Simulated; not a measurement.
# NiO2 (R-3m): further runs

The runs below take NiO2 through ladder of functionals, electric field gradients, electrostatic potential, Born charges and dielectric tensor, with PBEsol+U, LDA+U, PBE+U.

Everything below comes from runs of the program. Logs are shortened: lines on timing, memory, paths and dates and some standing lists are left out, and cuts for length are marked.

## (1) The crystal as given

It takes space group R-3m (No. 166, trigonal). Conventional cell: a = 2.804 Å, b = 2.804 Å, c = 20.923 Å, α = 90.00°, β = 90.00°, γ = 120.00°. Around Ni (site symmetry -3m) lie 6 O at 1.88 Å. O (site symmetry 3m) has 3 Ni at 1.88 Å as nearest neighbours.

The cell comes from a database or a generator and needn't be the stable form of this composition.

## (2) Ladder of functionals, PBEsol+U, collinear spin, random start

File input.yaml:

```yaml
crystal:
  lattice:
    - [1.4021288975, 0.8095194964, 6.9742947559]
    - [-1.4021288975, 0.8095194964, 6.9742947559]
    - [0.0, -1.6190389928, 6.9742947559]
  atoms:
    - { symbol: Ni, position: [0.0, 0.0, 0.0], spin: -0.39 }
    - { symbol: O, position: [0.378789, 0.378789, 0.378789] }
    - { symbol: O, position: [0.621211, 0.621211, 0.621211] }
hamiltonian:
  xc: pbesol
  pseudopotentials: { kind: paw }
  hubbard:
    sites: [{ species: Ni, l: d, u_eff: 2.0 }]
    projectors: all-electron-ortho-atomic
magnetization:
  spin_polarized: true
kpoints:
  mp_grid: { grid: [11, 11, 11] }
scf:
  occupations: { method: methfessel_paxton, width: 0.01 }
output:
  forces: true
  stress: true
  eigenvalues: true
  xc_energy_on_converged_density: [lda, pbe, rpbe, revpbe, blyp, r2scan]
```

Potentials or basis: built-in PAW.

Started as:

```console
$ dft run input.yaml --threads 2 --pin off --max-ram 5120MiB --backend cpu --events-out ev --progress --plain --runs-dir out
```

Output:

```text
Warning: RAYON_NUM_THREADS=2 ignored (pool sized by the plan → 2); use --threads N
basis.fft_grid_basis auto: the FFT boxes are laid along the combinations [[1, 0, -1], [0, 1, -1], [0, 0, 1]] of the cell's own vectors, 2.804, 2.804 and 7.160 Å long. The dense box has 20×20×48 points. Along the cell's own vectors, as sized, it would have 48×48×48, 5.76 times as many. Of the 12 symmetry operations that the crystal satisfies within crystal.symmetry.tolerance (time reversal apart; of a slab, those that keep its plane) the dense box along the cell's own vectors carries 12, and the one as laid loses 8 of those. basis.fft_grid_basis: typed keeps the cell's own vectors: state it where this run's energies or levels are differenced outside the engine with another run's, or held beside a run that keeps those vectors.
Ni: projections on atomic orbitals take those of the free atom [Ne] 3s2 3p6 3d8 4s2, of charge +0.00 (hamiltonian.pseudopotentials.projection_atoms); the dataset's partial waves leave at most 1.6e-6 of an orbital's norm unspanned inside its sphere
O: projections on atomic orbitals take those of the free atom [He] 2s2 2p4, of charge +0.00 (hamiltonian.pseudopotentials.projection_atoms); the dataset's partial waves leave at most 1.9e-8 of an orbital's norm unspanned inside its sphere
Engine: dft, aarch64-unknown-linux-gnu
Pseudopotentials: kind: paw
Pseudopotential: Ni, paw, valence charge 18, recommended cutoff 420 eV (normal), Ni.paw
Pseudopotential: O, paw, valence charge 6, recommended cutoff 420 eV (normal), O.paw
Functional definition: PBEsol
  exchange = pbesol_x
  correlation = pbesol_c
Crystal: 3 atoms, lattice volume = 47.497 Å³
Basis set: ecut = 420 eV, 941 PW (Γ), FFT grids on a1−a3, a2−a3, a3, exchange–correlation on 40×40×96 points (8 copies of the dense FFT grid, shifted against one another)
Bands: 20, of which v1, the nominal top of the filled ones, is band 15 counted from 1 (14 counted from 0)
Symmetry: 12 space group operations
Space group: R-3m (ITA 166), of the structure as read, at distance tolerance 3.6e-5 Å
Magnetic group: BNS 166.97 (UNI 1327), of the structure as read, at distance tolerance 3.6e-5 Å
k-points: 146 of 1331
Non-local potential: Ni, projectors of the file, l = 0: 3, l = 1: 2, l = 2: 3, l = 3: 1
Non-local potential: O, projectors of the file, l = 0: 2, l = 1: 2, l = 2: 1
PAW form: soft (Blöchl's): semilocal exchange-correlation on the pseudo side does not see the compensation charge
PAW frozen core: Ni, regenerated for the run's functional, and the local potential with it (the file was generated under x = pbe(κ = 0.804, μ = 0.2195149727645171), c = pbe(β = 0.06672455060314922))
PAW frozen core: O, regenerated for the run's functional, and the local potential with it (the file was generated under x = pbe(κ = 0.804, μ = 0.2195149727645171), c = pbe(β = 0.06672455060314922))
PAW one-centre angular grid: Ni, 590 points (default); XC on 64 Gauss nodes
PAW one-centre angular grid: O, 110 points (default); XC on 64 Gauss nodes
Initial density: superposition of atomic densities (chi_scale 0.1, normalization cell, long waves kept (reshape's long-wave potential 0.55 eV rms))
Starting moments: Σ|m| = 0.39 μB on 1 of 3 sites
Initial wavefunctions: pseudopotential atomic-orbital guess
Functional: x = pbesol(κ = 0.804, μ = 0.12345679012345678), c = pbesol(β = 0.046)
[... 34 lines left out ...]
this state was not tested for a lower state beside it, because cold or Methfessel-Paxton smearing, or corrected tetrahedra, fill the levels in a way that the test cannot read (fill_not_monotonic; see scf.lower_state_search)
SCF converged after 20 iterations
Magnetization: 0.0000 μB (15.0000 up, 15.0000 down)
Absolute magnetization: 0.0000 μB (∫|ρ↑−ρ↓|, with the PAW one-centre terms)
Spin contamination: 0.0000 ħ² per cell (⟨S²⟩ above its minimum at these occupations)
Per-site moments (μB) at R_I (Å): [(-7.527041575291513e-7, 0.7745569663953489), (3.874986700461421e-7, 0.7745569663953489), (3.8749867004579657e-7, 0.7745569663953493)]
Free energy (F): -6922.753896 eV
Harris-Foulkes:  -6922.753896 eV  (|F-HF|=6.18e-11)
Internal energy: -6922.753896 eV  (E = F + TS)
E sigma→0 (E₀):  -6922.753896 eV
Fermi energy:    2.268624 eV
Step filling:    the computed levels leave a gap of 1.6427 eV = 164.3 smearing widths at the electron count; against every level under it full and every level over it empty, smearing changes F+E_penalty+E_count by +0.00e0 meV and its σ→0 estimate by +0.00e0 meV
--- Per-component energies (eV) ---
  E_band       = -662.965559
  E_kinetic    = 622.224937
  E_local      = -9969.515367  (includes V_loc(G=0)·N_el)
  E_nonlocal   = 724.182922
  E_hartree    = 4417.251389
  E_xc         = -228.321924
  E_vxc        = -293.790077  (∫ρ·V_xc dr)
  E_hubbard    = 1.051932  (on-site DFT+U / exact-exchange correction)
  E_vhub       = -6.082102  (the Hubbard potential's part of the band-sum identity)
  E_paw        = -1888.232254  (= ΣΔE_a)
  E_vpaw       = -574.494189  (= ΣTr[D̂ρ^β])
  E_aug_tail   = 0.004723  (compensation charges beyond the density's cutoff)
  E_ewald      = -601.668119
  E_core_change = 0.267865  (= ΣΔE_core)
  E_smearing   = -0.000000  (= −TS)
  E_closure    = -0.000000  (closes the sum)
  Σ components = -6922.753896   (vs F -6922.753896, Δ=0.00e0)
--- Forces (eV/Å), atoms counted from 1 ---
  atom   1  Ni    -0.00000000     0.00000000    -0.00000000
  atom   2  O      0.00000000    -0.00000000    -0.42548576
  atom   3  O      0.00000000     0.00000000     0.42548576
  max |Σ_I F_I| component: 5.55e-17 eV/Å
--- Stress (GPa, compression-positive) ---
       -4.122606       0.000000       0.000000
        0.000000      -4.122606      -0.000000
        0.000000      -0.000000      -2.748709
  P = ⅓ Tr σ = -3.6646 GPa (-36.646 kbar)
--- E_xc of listed functionals on the converged density (eV per cell; not total energies) ---
  on the closing iteration's output density plus the core of the run's pseudopotentials (for a meta-GGA, its output tau too, plus the cores' where a run under it adds that), as the run's own E_xc is; on PAW an entry holds the one-centre parts besides; self-consistent for pbesol alone
  E_xc = -2099.522158  lda
  E_xc = -2190.399070  pbe
  E_xc = -2198.958490  rpbe
  E_xc = -2196.551216  revpbe
  E_xc = -2202.920652  blyp
  E_xc = -2198.349719  r2scan
--- Band table (eV; the first three rows and the last of 292) ---
  k-point 0 ↑: bands = ["-101.7126", "-62.2970", "-62.2970", "-62.0154", "-17.4400", "-15.1329", "-3.7520", "-3.5525", "-3.5525", "-0.8023", "-0.8023", "0.6495", "0.9487", "0.9487", "1.2825", "4.2173", "4.2173", "8.8805", "12.1980", "12.3653"]
  k-point 1 ↑: bands = ["-101.7122", "-62.3010", "-62.2979", "-62.0148", "-17.3316", "-15.1363", "-3.6474", "-3.6207", "-3.4742", "-1.0022", "-0.9494", "0.5847", "0.8246", "1.0126", "1.4248", "3.9435", "4.1602", "9.1740", "12.4310", "12.7014"]
  k-point 2 ↑: bands = ["-101.7112", "-62.3118", "-62.3005", "-62.0133", "-17.0258", "-15.1502", "-3.7941", "-3.3172", "-3.2615", "-1.6485", "-1.2453", "0.2153", "1.0424", "1.1516", "1.3959", "3.3633", "4.0541", "9.9352", "13.0387", "13.5189"]
  k-point 145 ↓: bands = ["-101.7122", "-62.3010", "-62.2979", "-62.0148", "-17.3312", "-15.1369", "-3.6422", "-3.6162", "-3.4742", "-1.0021", "-0.9494", "0.5856", "0.7778", "1.0124", "1.4423", "3.9413", "4.1602", "9.8858", "10.7012", "13.5983"]
Occupation matrices written to <dir>
```

occupation_matrices:

```text
# The occupation matrices of the corrected shells as a run of the program 0.0.0 ended. An entry of
# hamiltonian.hubbard.sites starts from them by `starting_ns: <path of this file>`, where that key's refused
# combinations let it.
[... 25 lines left out ...]
      - [0.0, -0.20790790929496705, 1.6263032587282567e-19, -2.168404344971009e-19, 0.8229018803182061]
  site0_d_down:
    matrix:
      - [0.9861200586469767, 6.505213034913027e-19, 2.6020852139652106e-17, -1.6653345369377348e-16, 2.168404344971009e-19]
      - [0.0, 0.7305285900645129, 0.0, 5.421010862427522e-20, -0.20790758108512203]
      - [2.42861286636753e-17, 0.0, 0.7305285900645128, -0.207907581085122, 5.421010862427522e-20]
      - [-1.6696713456276768e-16, 1.6263032587282567e-19, -0.207907581085122, 0.82290258235168, 0.0]
      - [0.0, -0.207907581085122, 5.421010862427522e-20, 2.168404344971009e-19, 0.82290258235168]
```

Wall time 18 s (2 threads of Arm Neoverse V2, shared host); peak memory 0.57 GiB.

Results:

```
Free energy            : -6922.7539 eV
Pressure               : -3.7 GPa
Largest force          : 0.425 eV/Å
Band gap on the k mesh : 1.64 eV, indirect (least direct gap 1.85 eV)
Net moment             : 0.00 μB per cell
Absolute moment        : 0.00 μB per cell
```

Forces on the atoms (eV/Å):
```
Ni   0.000  0.000  0.000
O    0.000  0.000 -0.425
O    0.000  0.000  0.425
```

Eigenvalues of the final occupation matrices:
```csv
site,spin,trace,eigenvalues
site 1,1,4.09,0.56 0.56 0.99 0.99 0.99
site 1,2,4.09,0.56 0.56 0.99 0.99 0.99
```

Caveat: the magnetic or orbital state may not be the lowest; odd divisions of the mesh miss points on the zone boundary, where band edges often lie, so the gap on the mesh can be too wide; the pressure holds a Pulay correction of +0.6 GPa for the finite cutoff; the PAW data sets come from PBE, with cores solved anew for the run's functional, which leaves a small shift of forces and pressure; the starting moments weren't kept. The state reached can hang on the start; a lower one may exist.

## (3) Electric field gradients, LDA+U, collinear spin, random start

File input.yaml:

```yaml
crystal:
  lattice:
    - [1.4021288975, 0.8095194964, 6.9742947559]
    - [-1.4021288975, 0.8095194964, 6.9742947559]
    - [0.0, -1.6190389928, 6.9742947559]
  atoms:
    - { symbol: Ni, spin: -0.78, position_ang: [0.0, 0.0, 0.0] }
    - { symbol: O, position_ang: [0.0, 0.0, 7.925358409] }
    - { symbol: O, position_ang: [0.0, 0.0, 12.997525859] }
hamiltonian:
  xc: lda
  pseudopotentials: { kind: paw, core: small }
  hubbard:
    sites: [{ species: Ni, l: d, u_eff: 3.0 }]
    projectors: ortho-atomic
    double_counting: amf
magnetization:
  spin_polarized: true
kpoints:
  mp_grid: { grid: [11, 11, 11] }
scf:
  occupations: { method: gaussian, width: 0.02 }
output:
  forces: true
  stress: true
  eigenvalues: true
  efg: {}
  write_density: true
  write_potential: true
  elf: true
  volumetric_format: npy
```

Potentials or basis: built-in PAW.

Started as:

```console
$ dft run input.yaml --threads 2 --pin off --max-ram 5120MiB --backend cpu --events-out ev --progress --plain --runs-dir out
```

Output:

```text
Warning: of Ni the run reads no dataset of the core that `hamiltonian.pseudopotentials.core` asks for: this build lists none beside the file that it uses, or the input names that file
Warning: RAYON_NUM_THREADS=2 ignored (pool sized by the plan → 2); use --threads N
basis.fft_grid_basis auto: the FFT boxes are laid along the combinations [[1, -1, 0], [0, 1, 0], [0, -1, 1]] of the cell's own vectors, 2.804, 7.160 and 2.804 Å long. The dense box has 20×48×20 points. Along the cell's own vectors, as sized, it would have 48×48×48, 5.76 times as many. Of the 12 symmetry operations that the crystal satisfies within crystal.symmetry.tolerance (time reversal apart; of a slab, those that keep its plane) the dense box along the cell's own vectors carries 12, and the one as laid loses 8 of those. basis.fft_grid_basis: typed keeps the cell's own vectors: state it where this run's energies or levels are differenced outside the engine with another run's, or held beside a run that keeps those vectors. Those combinations have planes normal to reciprocal vector 3, as the cell's own vectors have. Each planar average written beside output.write_density, output.write_potential has a row for each plane of the box: 20. The volumetric files lie along those combinations, not along the cell's own vectors: a cube or XSF file states them, and fields.json those of NumPy files.
Engine: dft, aarch64-unknown-linux-gnu
Pseudopotentials: kind: paw
[... 99 lines left out ...]
  k-point 0 ↑: bands = ["-102.0849", "-62.9433", "-62.9433", "-62.6466", "-17.5238", "-15.1340", "-3.9688", "-3.6458", "-3.6458", "-1.0442", "-1.0442", "0.4072", "0.7069", "0.7069", "0.9963", "3.9958", "3.9958", "8.6108", "11.8133", "12.0723"]
  k-point 1 ↑: bands = ["-102.0845", "-62.9473", "-62.9442", "-62.6460", "-17.4124", "-15.1305", "-3.8567", "-3.7412", "-3.5659", "-1.2315", "-1.1910", "0.3282", "0.5864", "0.7631", "1.1426", "3.7260", "3.9409", "8.9081", "12.0600", "12.3817"]
  k-point 2 ↑: bands = ["-102.0835", "-62.9579", "-62.9468", "-62.6444", "-17.0975", "-15.1271", "-3.9551", "-3.5324", "-3.3464", "-1.8595", "-1.4929", "-0.0536", "0.7777", "0.9216", "1.1105", "3.1556", "3.8398", "9.6748", "12.6584", "13.1744"]
  k-point 145 ↓: bands = ["-102.0845", "-62.9473", "-62.9442", "-62.6460", "-17.4122", "-15.1311", "-3.8465", "-3.7421", "-3.5658", "-1.2314", "-1.1910", "0.3294", "0.5390", "0.7629", "1.1611", "3.7241", "3.9409", "9.6553", "10.3373", "13.2260"]
Occupation matrices written to <dir>
```

rho_z.tsv:

```text
# z_ang	rho[e/angstrom^3]	rho_spin[e/angstrom^3]
# format = dft-planar-average/11
# lattice	1.402128897	0.809519496	6.974294756
# lattice	-1.402128897	0.809519496	6.974294756
# lattice	0.000000000	-1.619038993	6.974294756
# sites	3
# site	28	0.000000000	0.000000000	0.000000000
# site	8	0.000000000	0.000000000	7.925358409
# site	8	0.000000000	0.000000000	12.997525859
0.000000	1.286697e0	1.497333e-7
0.357988	1.154672e0	1.678975e-7
0.715975	8.650768e-1	1.766190e-7
1.073963	6.037396e-1	1.304685e-7
1.431951	4.594964e-1	5.403378e-8
1.789938	4.190821e-1	-1.861594e-8
[... 12 lines left out ...]
6.443778	8.650768e-1	1.766190e-7
6.801766	1.154672e0	1.678975e-7
```

v_z.tsv:

```text
# z_ang	v_es[eV]	v_tot_up_of_output_density[eV]	v_tot_dn_of_output_density[eV]	v_es_of_output_density[eV]
# format = dft-planar-average/11
# xc	lda
# density_cutoff_ev	1680
# datasets	Ni=:simpson_from_first_knot:soft:shift=-2658411	O=:simpson_from_first_knot:soft:shift=-566719
# lattice	1.402128897	0.809519496	6.974294756
# lattice	-1.402128897	0.809519496	6.974294756
# lattice	0.000000000	-1.619038993	6.974294756
# sites	3
# site	28	0.000000000	0.000000000	0.000000000
# site	8	0.000000000	0.000000000	7.925358409
# site	8	0.000000000	0.000000000	12.997525859
0.000000	1.328508e0	-6.163224e0	-6.163224e0	1.328498e0
0.357988	1.486869e0	-6.020266e0	-6.020265e0	1.486860e0
0.715975	1.792989e0	-5.767236e0	-5.767236e0	1.792982e0
1.073963	2.064211e0	-5.597263e0	-5.597263e0	2.064206e0
1.431951	2.441032e0	-5.366022e0	-5.366022e0	2.441030e0
1.789938	2.912217e0	-5.068852e0	-5.068852e0	2.912218e0
[... 12 lines left out ...]
6.443778	1.792989e0	-5.767236e0	-5.767236e0	1.792982e0
6.801766	1.486869e0	-6.020266e0	-6.020265e0	1.486860e0
```

Wall time 21 s (2 threads of Arm Neoverse V2, shared host); peak memory 0.55 GiB.

Results:

```yaml
Free_energy: -6881.4709 eV
Pressure: -7.8 GPa
Largest_force: 0.915 eV/Å
Band_gap_on_the_k_mesh: 1.72 eV, indirect (least direct gap 1.90 eV)
Net_moment: 0.00 μB per cell
Absolute_moment: 0.00 μB per cell
```

Forces on the atoms (eV/Å):
```
Ni   0.000  0.000  0.000
O    0.000  0.000 -0.915
O    0.000  0.000  0.915
```

Stress tensor (GPa, compression positive):
```
-8.81  0.00  0.00
 0.00 -8.81  0.00
 0.00  0.00 -5.91
```

Eigenvalues of the final occupation matrices:
| site | spin | trace | eigenvalues |
| --- | --- | --- | --- |
| site 1 | 1 | 4.12 | 0.57 0.57 0.99 0.99 0.99 |
| site 1 | 2 | 4.12 | 0.57 0.57 0.99 0.99 0.99 |

Caveat: the magnetic or orbital state may not be the lowest; odd divisions of the mesh miss points on the zone boundary, where band edges often lie, so the gap on the mesh can be too wide; the pressure holds a Pulay correction of +0.8 GPa for the finite cutoff; the PAW data sets come from PBE, with cores solved anew for the run's functional, which leaves a small shift of forces and pressure; the starting moments weren't kept. A k mesh can miss the band edges.

(Part 1 of 2 ends here.)
